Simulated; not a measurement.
# Te8W4O: the cost of one run

Program: an electronic-structure code. Level of theory: DFT PBE+D3(BJ), scalar-relativistic, plane waves, PAW. These are calculated values, not measurements.

5 further runs of the same task are left out: 5 set aside as unsound or not needed.

**1. The system as given**

The structure is hexagonal, space group P-6m2 (No. 187). Conventional cell: a = 3.510 Å, b = 3.510 Å, c = 32.000 Å, α = 90.00°, β = 90.00°, γ = 120.00°. W (site symmetry -6m2) is surrounded by 6 Te at 2.73 Å. Te (site symmetry 3m) is surrounded by 3 W at 2.73 Å.

As a file:

```cif
data_structure
_symmetry_space_group_name_H-M 'P 1'
_symmetry_Int_Tables_number 1
_cell_length_a 3.5098
_cell_length_b 3.5098
_cell_length_c 32.0000
_cell_angle_alpha 90.000
_cell_angle_beta 90.000
_cell_angle_gamma 120.000
_cell_volume 341.39
loop_
_atom_site_label
_atom_site_type_symbol
_atom_site_fract_x
_atom_site_fract_y
_atom_site_fract_z
_atom_site_occupancy
W1 W 0.00000 0.00000 0.50000 1
Te1 Te 0.33333 0.66667 0.55700 1
Te2 Te 0.33333 0.66667 0.44300 1
```

This sheet was relaxed beforehand with the same method; its gap on the mesh is 1.20 eV.

**3. The grid**

Atoms count from 1 in the order of the input.

O is moved over the surface cell; relaxed at each place: the height of the adsorbate's atoms; substrate rigid; the origin of the map has the adsorbate above Te5.

The axes are (1) position of O13 along the first surface vector, from above Te5: 6 values from 0.000 to 0.833, periodic; (2) position of O13 along the second surface vector, from above Te5: 6 values from 0.000 to 0.833, periodic.

Relaxed at each point: the height of the adsorbate's atoms; substrate rigid. Points are written as (first, second).

The two vectors of the plane (Å): (3.510, 0.000, 0.000); (-1.755, 3.040, 0.000).

(The set-up runs are not shown.)

**4. Point (0/6, 0/6) of the map's two axes**

input.yaml

```yaml
crystal:
  lattice:
    - [7.0196749676, 0.0, 0.0]
    - [-3.5098374838, 6.0792168482, 0.0]
    - [0.0, 0.0, 19.1482052544]
  atoms:
    - { symbol: W, position: [0.0, 0.0, 0.3041591914] }
    - { symbol: W, position: [0.0, 0.5, 0.3041591914] }
    - { symbol: W, position: [0.5, 0.0, 0.3041591914] }
    - { symbol: W, position: [0.5, 0.5, 0.3041591914] }
    - { symbol: Te, position: [0.1666666667, 0.3333333333, 0.3994215203] }
    - { symbol: Te, position: [0.1666666667, 0.8333333333, 0.3994215203] }
    - { symbol: Te, position: [0.6666666667, 0.3333333333, 0.3994215203] }
    - { symbol: Te, position: [0.6666666667, 0.8333333333, 0.3994215203] }
    - { symbol: Te, position: [0.1666666667, 0.3333333333, 0.2088968625] }
    - { symbol: Te, position: [0.1666666667, 0.8333333333, 0.2088968625] }
    - { symbol: Te, position: [0.6666666667, 0.3333333333, 0.2088968625] }
    - { symbol: Te, position: [0.6666666667, 0.8333333333, 0.2088968625] }
    - { symbol: O, position: [0.1666666667, 0.3333333333, 0.5059589202], spin: 2.0 }
basis:
  ecutwfc: 420
kpoints:
  mp_grid: { grid: [6, 6, 1] }
hamiltonian:
  xc: pbe
  pseudopotentials: { kind: paw, paw: { folder: soft_1 } }
  dispersion: d3bj
scf:
  occupations: { method: gaussian, width: 0.05 }
output:
  forces: true
  eigenvalues: true
  populations: true
  write_density: true
  write_potential: true
  elf: true
  volumetric_format: npy
magnetization:
  spin_polarized: true
relax:
  adjacent_minimum: "off"
  f_tol: 0.025
  max_steps: 16
  constraints:
    - { sites: [0, 1, 2, 3, 4, 5, 6, 7, 8, 9, 10, 11] }
    - { sites: [12], fix: xy }
efield:
  axis: 3
  dipole_correction: true
  ramp_width: 0.04
```

Launch:

```console
> dft run input.yaml --threads 4 --pin off --max-ram 12288MiB --backend cpu --events-out ev --progress --plain --runs-dir out
```

What time and memory should one allow on 4 threads of Intel Xeon 6975P-C (Granite Rapids), shared host?

About 2.3 min, with a peak of 2.6 GiB.
